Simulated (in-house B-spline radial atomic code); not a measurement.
**Cf¹⁴⁺: binding energies from hole states**

Aim: binding energies of the shells of Cf¹⁴⁺, from runs with electrons taken out, set against the orbital energies of the parent.

The numbers are computed with in-house B-spline radial atomic code version 1 (Dirac-Hartree-Fock, average of configuration, Fermi nucleus, basis-set limit), except any that are marked as measured or tabulated.

## Step 1: The atom as given

| Quantity | Value |
| --- | --- |
| element | californium (Z = 98) |
| charge | +14 |
| electrons | 84 |
| configuration | [Xe] 4f14 5d10 5f3 6s2 6p1 |
| Hamiltonian | Dirac-Coulomb |
| nucleus | Fermi, rms radius 5.843 fm |

The outer shells:

[Xe] 4f14 5d10 5f3 6s2 6p1
```
[Xe] core
4f [↑↓][↑↓][↑↓][↑↓][↑↓][↑↓][↑↓]
5d [↑↓][↑↓][↑↓][↑↓][↑↓]
5f [↑ ][↑ ][↑ ][  ][  ][  ][  ]
6s [↑↓]
6p [↑ ][  ][  ]
```

The boxes draw the filling by Hund's rule, which heavy ions in jj coupling don't follow; these runs average over all states of the configuration.

The run's settings:

```ini
Z = 98
electrons = 84.0
configuration = [Xe] 4f14 5d10 5f3 6s2 6p1
hamiltonian = dirac
method = hf
spin_polarised = False
nucleus = fermi
rms_radius = 5.843482606682491
mass_number = 251
atomic_mass = 251.079587171
speed_of_light = 137.035999084
```

This reference run was done before. Its total energy is -33004.936753 hartree, and its levels are (the highest eight at most):

```
orbital  occupation  energy (eV)  <r> (bohr)
  5p3/2           4      -525.87      0.6775
  5d3/2           4      -401.74      0.7290
  5d5/2           6      -387.81      0.7520
  6s1/2           2      -284.11       1.140
  6p1/2    0.333333      -256.85       1.202
  5f5/2     1.28571      -252.47      0.8859
  5f7/2     1.71429      -250.14      0.8976
  6p3/2    0.666667      -232.48       1.321
```

## Step 2: The 3d5/2 hole

In configurations, a minus sign after the shell means j = l − 1/2 and a plus sign j = l + 1/2; the count of electrons follows.

The settings differ from step 1 so:

```diff
@@ -1,4 +1,4 @@
 Z = 98
-electrons = 84.0
-configuration = [Xe] 4f14 5d10 5f3 6s2 6p1
+electrons = 83.0
+configuration = 1s2 2s2 2p6 3s2 3p6 3d-4 3d+5 4s2 4p6 4d10 4f14 5s2 5p6 5d10 5f3 6s2 6p1
 hamiltonian = dirac
```

Main fields of the result record, rounded:

```text
status: converged
iterations: 9
energy [hartree]: {"total": -32838.1966887, "kinetic": 41723.3281622, "nuclear": -85188.7426071, "coulomb": 11128.2802508, "exact_exchange": -501.06249454}
breit [hartree]: {"gaunt": 52.71506, "retardation": -5.499117, "frequency_dependence": -1.364795}
qed [hartree]: {"self_energy": 44.88996, "uehling": -12.39943, "wichmann_kroll": 0.7062708}
recoil [hartree]: 0.03991321
total_with_corrections [hartree]: -32759.1088215
orbitals [hartree, bohr; first row names the columns]:
  - ["name", "occ", "eps", "<r>"]
  - ["1s1/2", 2.0, -5012.5468, 0.012401]
  - ["2s1/2", 2.0, -979.25141, 0.051129]
  - ["2p1/2", 2.0, -946.1568, 0.041056]
  - ["2p3/2", 4.0, -752.18892, 0.052076]
  - ["3s1/2", 2.0, -265.44924, 0.13313]
  - ["3p1/2", 2.0, -250.54723, 0.12463]
  - ["3p3/2", 4.0, -204.16601, 0.14421]
  - ["3d3/2", 4.0, -181.35664, 0.12389]
  - ["3d5/2", 5.0, -172.32086, 0.13025]
  - ["4s1/2", 2.0, -80.350938, 0.28645]
  - ["4p1/2", 2.0, -73.360486, 0.28359]
  - ["4p3/2", 4.0, -60.627172, 0.31982]
  - ["4d3/2", 4.0, -49.63083, 0.31315]
  - ["4d5/2", 6.0, -47.267996, 0.32335]
  - ["4f5/2", 6.0, -32.761232, 0.30575]
  - ["4f7/2", 8.0, -32.047958, 0.31132]
  - ["5s1/2", 2.0, -27.048729, 0.58119]
  - ["5p1/2", 2.0, -24.035346, 0.59819]
  - ["5p3/2", 4.0, -20.672791, 0.66703]
  - ["5d3/2", 4.0, -16.058056, 0.71316]
  - ["5d5/2", 6.0, -15.508346, 0.73556]
  - ["5f5/2", 1.2857, -10.417947, 0.85002]
  - ["5f7/2", 1.7143, -10.309865, 0.86209]
  - ["6s1/2", 2.0, -11.357024, 1.1142]
  - ["6p1/2", 0.33333, -10.326114, 1.1709]
  - ["6p3/2", 0.66667, -9.3679784, 1.2847]
sum_r [bohr^k]: {"-1": 869.5197, "1": 30.93263, "2": 20.40462}
energy_minus_base [hartree]: 166.740064
energy_minus_base_with_corrections [hartree]: 166.473097
```

Wall time 1.6 s (1 thread, shared host).

energy_minus_base is the energy less that of the reference run.

## Step 3: The 4s hole

The run's settings:

```ini
Z = 98
electrons = 83.0
configuration = 1s2 2s2 2p6 3s2 3p6 3d10 4s1 4p6 4d10 4f14 5s2 5p6 5d10 5f3 6s2 6p1
hamiltonian = dirac
method = hf
spin_polarised = False
nucleus = fermi
rms_radius = 5.843482606682491
mass_number = 251
atomic_mass = 251.079587171
speed_of_light = 137.035999084
```

From the record:

```text
status: converged
iterations: 9
energy [hartree]: {"total": -32927.5463051, "kinetic": 41757.4791451, "nuclear": -85384.4048718, "coulomb": 11203.8036931, "exact_exchange": -504.424271612}
breit [hartree]: {"gaunt": 52.8914, "retardation": -5.530776, "frequency_dependence": -1.371172}
qed [hartree]: {"self_energy": 44.69375, "uehling": -12.34047, "wichmann_kroll": 0.7031207}
recoil [hartree]: 0.03952396
total_with_corrections [hartree]: -32848.4609244
orbitals [hartree, bohr; first row names the columns]:
  - ["name", "occ", "eps", "<r>"]
  - ["1s1/2", 2.0, -5009.8002, 0.0124]
  - ["2s1/2", 2.0, -976.23841, 0.051146]
  - ["2p1/2", 2.0, -943.1211, 0.04106]
  - ["2p3/2", 4.0, -749.34536, 0.052104]
  - ["3s1/2", 2.0, -263.6495, 0.13355]
  - ["3p1/2", 2.0, -248.58229, 0.12497]
  - ["3p3/2", 4.0, -202.74475, 0.14461]
  - ["3d3/2", 4.0, -179.28703, 0.12441]
  - ["3d5/2", 6.0, -170.40562, 0.13011]
  - ["4s1/2", 1.0, -80.045433, 0.28851]
  - ["4p1/2", 2.0, -72.674844, 0.28491]
  - ["4p3/2", 4.0, -60.104, 0.32144]
  - ["4d3/2", 4.0, -49.206922, 0.31511]
  - ["4d5/2", 6.0, -46.923535, 0.32574]
  - ["4f5/2", 6.0, -32.414737, 0.30876]
  - ["4f7/2", 8.0, -31.791834, 0.31378]
  - ["5s1/2", 2.0, -26.947609, 0.58224]
  - ["5p1/2", 2.0, -23.966229, 0.59986]
  - ["5p3/2", 4.0, -20.614607, 0.66877]
  - ["5d3/2", 4.0, -16.005151, 0.7156]
  - ["5d5/2", 6.0, -15.467419, 0.73773]
  - ["5f5/2", 1.2857, -10.385847, 0.85362]
  - ["5f7/2", 1.7143, -10.290145, 0.86463]
  - ["6s1/2", 2.0, -11.33188, 1.1165]
  - ["6p1/2", 0.33333, -10.308072, 1.173]
  - ["6p3/2", 0.66667, -9.3511101, 1.2871]
sum_r [bohr^k]: {"-1": 871.5149, "1": 30.90299, "2": 20.47485}
energy_minus_base [hartree]: 77.3904474
energy_minus_base_with_corrections [hartree]: 77.1209942
```

Run time: 1.6 s. Hardware: 1 thread, shared host.

## Step 4: The 4p1/2 hole

The settings differ from step 3 so:

```diff
@@ -2,3 +2,3 @@
 electrons = 83.0
-configuration = 1s2 2s2 2p6 3s2 3p6 3d10 4s1 4p6 4d10 4f14 5s2 5p6 5d10 5f3 6s2 6p1
+configuration = 1s2 2s2 2p6 3s2 3p6 3d10 4s2 4p-1 4p+4 4d10 4f14 5s2 5p6 5d10 5f3 6s2 6p1
 hamiltonian = dirac
```

From the record:

```text
status: converged
iterations: 9
energy [hartree]: {"total": -32934.5890432, "kinetic": 41767.9081791, "nuclear": -85399.6336486, "coulomb": 11201.9784111, "exact_exchange": -504.841984815}
breit [hartree]: {"gaunt": 52.7888, "retardation": -5.522365, "frequency_dependence": -1.375076}
qed [hartree]: {"self_energy": 44.84962, "uehling": -12.38366, "wichmann_kroll": 0.705243}
recoil [hartree]: 0.03979555
total_with_corrections [hartree]: -32855.4866883
orbitals [hartree, bohr; first row names the columns]:
  - ["name", "occ", "eps", "<r>"]
  - ["1s1/2", 2.0, -5010.0517, 0.0124]
  - ["2s1/2", 2.0, -976.39308, 0.051139]
  - ["2p1/2", 2.0, -943.13584, 0.041064]
  - ["2p3/2", 4.0, -749.44793, 0.052101]
  - ["3s1/2", 2.0, -263.78137, 0.13342]
  - ["3p1/2", 2.0, -248.50668, 0.12508]
  - ["3p3/2", 4.0, -202.79965, 0.14461]
  - ["3d3/2", 4.0, -179.29344, 0.12439]
  - ["3d5/2", 6.0, -170.4466, 0.13011]
  - ["4s1/2", 2.0, -79.707662, 0.28759]
  - ["4p1/2", 1.0, -73.026064, 0.28579]
  - ["4p3/2", 4.0, -60.282585, 0.32116]
  - ["4d3/2", 4.0, -49.038467, 0.31536]
  - ["4d5/2", 6.0, -46.987673, 0.32559]
  - ["4f5/2", 6.0, -32.362594, 0.3088]
  - ["4f7/2", 8.0, -31.820614, 0.3137]
  - ["5s1/2", 2.0, -26.982033, 0.58257]
  - ["5p1/2", 2.0, -23.927681, 0.59958]
  - ["5p3/2", 4.0, -20.62759, 0.66856]
  - ["5d3/2", 4.0, -15.994218, 0.71584]
  - ["5d5/2", 6.0, -15.472033, 0.73758]
  - ["5f5/2", 1.2857, -10.383336, 0.85376]
  - ["5f7/2", 1.7143, -10.291003, 0.86453]
  - ["6s1/2", 2.0, -11.339923, 1.1159]
  - ["6p1/2", 0.33333, -10.299323, 1.1738]
  - ["6p3/2", 0.66667, -9.3539197, 1.2867]
sum_r [bohr^k]: {"-1": 871.6714, "1": 30.90221, "2": 20.47046}
energy_minus_base [hartree]: 70.3477093
energy_minus_base_with_corrections [hartree]: 70.0952303
```

It took 1.6 s on 1 thread, shared host.

## Step 5: The 4p3/2 hole

The run's settings:

```ini
Z = 98
electrons = 83.0
configuration = 1s2 2s2 2p6 3s2 3p6 3d10 4s2 4p-2 4p+3 4d10 4f14 5s2 5p6 5d10 5f3 6s2 6p1
hamiltonian = dirac
method = hf
spin_polarised = False
nucleus = fermi
rms_radius = 5.843482606682491
mass_number = 251
atomic_mass = 251.079587171
speed_of_light = 137.035999084
```

From the record:

```text
status: converged
iterations: 9
energy [hartree]: {"total": -32946.9980924, "kinetic": 41817.8332195, "nuclear": -85472.6797013, "coulomb": 11213.4403017, "exact_exchange": -505.591912319}
breit [hartree]: {"gaunt": 52.9071, "retardation": -5.523795, "frequency_dependence": -1.350914}
qed [hartree]: {"self_energy": 44.85629, "uehling": -12.39444, "wichmann_kroll": 0.7059608}
recoil [hartree]: 0.03963925
total_with_corrections [hartree]: -32867.7582505
orbitals [hartree, bohr; first row names the columns]:
  - ["name", "occ", "eps", "<r>"]
  - ["1s1/2", 2.0, -5009.4939, 0.0124]
  - ["2s1/2", 2.0, -976.07233, 0.051142]
  - ["2p1/2", 2.0, -942.90513, 0.04106]
  - ["2p3/2", 4.0, -749.09706, 0.052108]
  - ["3s1/2", 2.0, -263.53637, 0.13346]
  - ["3p1/2", 2.0, -248.40041, 0.12498]
  - ["3p3/2", 4.0, -202.51753, 0.14479]
  - ["3d3/2", 4.0, -179.08936, 0.12443]
  - ["3d5/2", 6.0, -170.19595, 0.13014]
  - ["4s1/2", 2.0, -79.619758, 0.28759]
  - ["4p1/2", 2.0, -72.763942, 0.28497]
  - ["4p3/2", 3.0, -60.23457, 0.32256]
  - ["4d3/2", 4.0, -49.157289, 0.31532]
  - ["4d5/2", 6.0, -46.770361, 0.32602]
  - ["4f5/2", 6.0, -32.327684, 0.30927]
  - ["4f7/2", 8.0, -31.673274, 0.31429]
  - ["5s1/2", 2.0, -26.962609, 0.58302]
  - ["5p1/2", 2.0, -23.958317, 0.60016]
  - ["5p3/2", 4.0, -20.597158, 0.66817]
  - ["5d3/2", 4.0, -15.998135, 0.71601]
  - ["5d5/2", 6.0, -15.456334, 0.73826]
  - ["5f5/2", 1.2857, -10.378023, 0.85443]
  - ["5f7/2", 1.7143, -10.281319, 0.86555]
  - ["6s1/2", 2.0, -11.335902, 1.1163]
  - ["6p1/2", 0.33333, -10.305817, 1.1733]
  - ["6p3/2", 0.66667, -9.3460335, 1.2877]
sum_r [bohr^k]: {"-1": 872.4169, "1": 30.88948, "2": 20.47534}
energy_minus_base [hartree]: 57.9386601
energy_minus_base_with_corrections [hartree]: 57.8236682
```

Wall time 1.6 s (1 thread, shared host).

(Continued in part 2 of 2.)
